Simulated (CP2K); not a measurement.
# CuCl (SMILES [Cl][Cu]) at GFN1-xTB

Aim: the vertical ionisation energy of CuCl at GFN1-xTB, from 2 runs. 

The calculation is run with CP2K 2026.2.

14 further runs of the same task are left out: 11 that didn't finish, 3 set aside as unsound or not needed.

**1. The system as given**

The species is CuCl (2 atoms), meant as a singlet with charge 0. SMILES: `[Cl][Cu]`. Geometry: relaxed at PBE0-D4/def2-TZVP.

Bond lengths: Cl1–Cu2 2.076 Å.

**2. The energy at GFN1-xTB**

run.inp

```
&FORCE_EVAL
 METHOD QUICKSTEP
 &DFT
  CHARGE 0
  MULTIPLICITY 1
  &QS
   METHOD XTB
   EPS_DEFAULT 1.0E-10
   &XTB
    GFN_TYPE 1
    CHECK_ATOMIC_CHARGES F
   &END XTB
  &END QS
  &POISSON
   PERIODIC NONE
   POISSON_SOLVER ANALYTIC
  &END POISSON
  &SCF
   SCF_GUESS ATOMIC
   EPS_SCF 1.0E-07
   MAX_SCF 30
   &OT ON
    MINIMIZER DIIS
    PRECONDITIONER FULL_ALL
   &END OT
   &OUTER_SCF
    EPS_SCF 1.0E-07
    MAX_SCF 5
   &END OUTER_SCF
  &END SCF
  &PRINT
   &MOMENTS
    PERIODIC F
    REFERENCE COM
    MAX_MOMENT 1
   &END MOMENTS
   &MO_CUBES
    NLUMO 1
    NHOMO -1
    WRITE_CUBE F
   &END MO_CUBES
   &HIRSHFELD OFF
   &END HIRSHFELD
  &END PRINT
 &END DFT
 &SUBSYS
  &CELL
   ABC [angstrom] 9.8 8.6 8.9
   PERIODIC NONE
  &END CELL
  &COORD
   UNIT bohr
   Cl     1.6975410    -0.6523335     0.8435737
   Cu    -1.6417941     0.5385719    -0.8360148
  &END COORD
  &TOPOLOGY
   &CENTER_COORDINATES
   &END CENTER_COORDINATES
  &END TOPOLOGY
 &END SUBSYS
&END FORCE_EVAL

&GLOBAL
 PROJECT_NAME run
 RUN_TYPE ENERGY
 PRINT_LEVEL MEDIUM
&END GLOBAL
```

Command:

```bash
OMP_NUM_THREADS=1 cp2k.psmp -i run.inp -o run.out
```

Standard output:

```text
CP2K| version string:                                       CP2K version 2026.2
[...]
 GLOBAL| Method name                                                        CP2K
[...]
 GLOBAL| Run type                                                         ENERGY
[...]
                             - Atoms:                                          2
[...]
                             - Spherical basis functions:                     18
[...]
 Number of electrons:                                                         18
[...]
     1 OT DIIS     0.15E+00    0.0     0.02355917        -8.7530516548 -8.75E+00
[...]
     7 OT DIIS     0.15E+00    0.0     0.00000007        -8.7603095414 -1.48E-11
  *** SCF run converged in     7 steps ***
[...]
 TB_DIPOLE| Moment [Debye]         -2.61375366       0.93214166      -1.31464212
 TB_DIPOLE| Derivative [a.u.]       0.00000000       0.00000000       0.00000000
[...]
 ENERGY| Total FORCE_EVAL ( QS ) energy [hartree]             -8.760309541427134
[...]
```

It took 0.38 s on 1 thread of Arm Neoverse V1, shared host.

**3. The doublet cation at the same level**

run.inp

```
&GLOBAL
    PROJECT run
    RUN_TYPE ENERGY
    PRINT_LEVEL MEDIUM
&END GLOBAL
&FORCE_EVAL
    METHOD Quickstep
    &DFT
        CHARGE 1
        MULTIPLICITY 2
        SPIN_POLARIZED T
        &QS
            METHOD XTB
            EPS_DEFAULT 1.0E-10
            &XTB
                GFN_TYPE 1
                CHECK_ATOMIC_CHARGES F
            &END XTB
        &END QS
        &POISSON
            PERIODIC NONE
            POISSON_SOLVER ANALYTIC
        &END POISSON
        &SCF
            SCF_GUESS ATOMIC
            EPS_SCF 1.0E-07
            MAX_SCF 30
            &OT ON
                MINIMIZER DIIS
                PRECONDITIONER FULL_ALL
            &END OT
            &OUTER_SCF
                EPS_SCF 1.0E-07
                MAX_SCF 5
            &END OUTER_SCF
        &END SCF
        &PRINT
            &MOMENTS
                PERIODIC F
                REFERENCE COM
                MAX_MOMENT 1
            &END MOMENTS
            &MO_CUBES
                NLUMO 1
                NHOMO -1
                WRITE_CUBE F
            &END MO_CUBES
            &HIRSHFELD OFF
            &END HIRSHFELD
        &END PRINT
    &END DFT
    &SUBSYS
        &CELL
            ABC [angstrom] 9.8 8.6 8.9
            PERIODIC NONE
        &END CELL
        &COORD
            UNIT bohr
            Cl     1.6975410    -0.6523335     0.8435737
            Cu    -1.6417941     0.5385719    -0.8360148
        &END COORD
        &TOPOLOGY
            &CENTER_COORDINATES
            &END CENTER_COORDINATES
        &END TOPOLOGY
    &END SUBSYS
&END FORCE_EVAL
```

Command:

```bash
OMP_NUM_THREADS=1 cp2k.psmp -i run.inp -o run.out
```

Standard output:

```text
CP2K| version string:                                       CP2K version 2026.2
[...]
 GLOBAL| Method name                                                        CP2K
[...]
 GLOBAL| Run type                                                         ENERGY
[...]
                             - Atoms:                                          2
[...]
                             - Spherical basis functions:                     18
[...]
 Number of electrons:                                                          9
[...]
     1 OT DIIS     0.15E+00    0.0     0.03542256        -8.1709903768 -8.17E+00
[...]
    14 OT DIIS     0.15E+00    0.0     0.00000007        -8.2104273722 -3.51E-12
  *** SCF run converged in    14 steps ***
[...]
 TB_DIPOLE| Moment [Debye]         -2.90037578       1.03435956      -1.45880472
 TB_DIPOLE| Derivative [a.u.]       0.00000000       0.00000000       0.00000000
[...]
 ENERGY| Total FORCE_EVAL ( QS ) energy [hartree]             -8.210427372196532
[...]
```

Run time: 0.56 s. Hardware: 1 thread of Arm Neoverse V1, shared host.

**4. What came out**

Level: GFN1-xTB.

| quantity | value |
| --- | --- |
| singlet CuCl: total energy | -8.76031 Eh |
| singlet CuCl: dipole moment (from atomic charges alone) | 3.07 D |
| singlet CuCl: HOMO energy | -11.88 eV |
| singlet CuCl: dispersion energy | -0.87 kJ/mol |
| doublet cation: total energy | -8.21043 Eh |
| doublet cation: HOMO energy (highest over α and β) | -18.12 eV |
| doublet cation: dispersion energy | -0.87 kJ/mol |
| vertical ionisation energy (to the doublet cation) | 14.963 eV |

The vertical ionisation energy comes to 14.96 eV (1444 kJ/mol). xTB total energies overstate such differences by several eV unless an empirical shift is taken off; none is applied here. The dipole (singlet CuCl) comes from point charges on the atoms alone, without atomic dipoles, so it is partial.
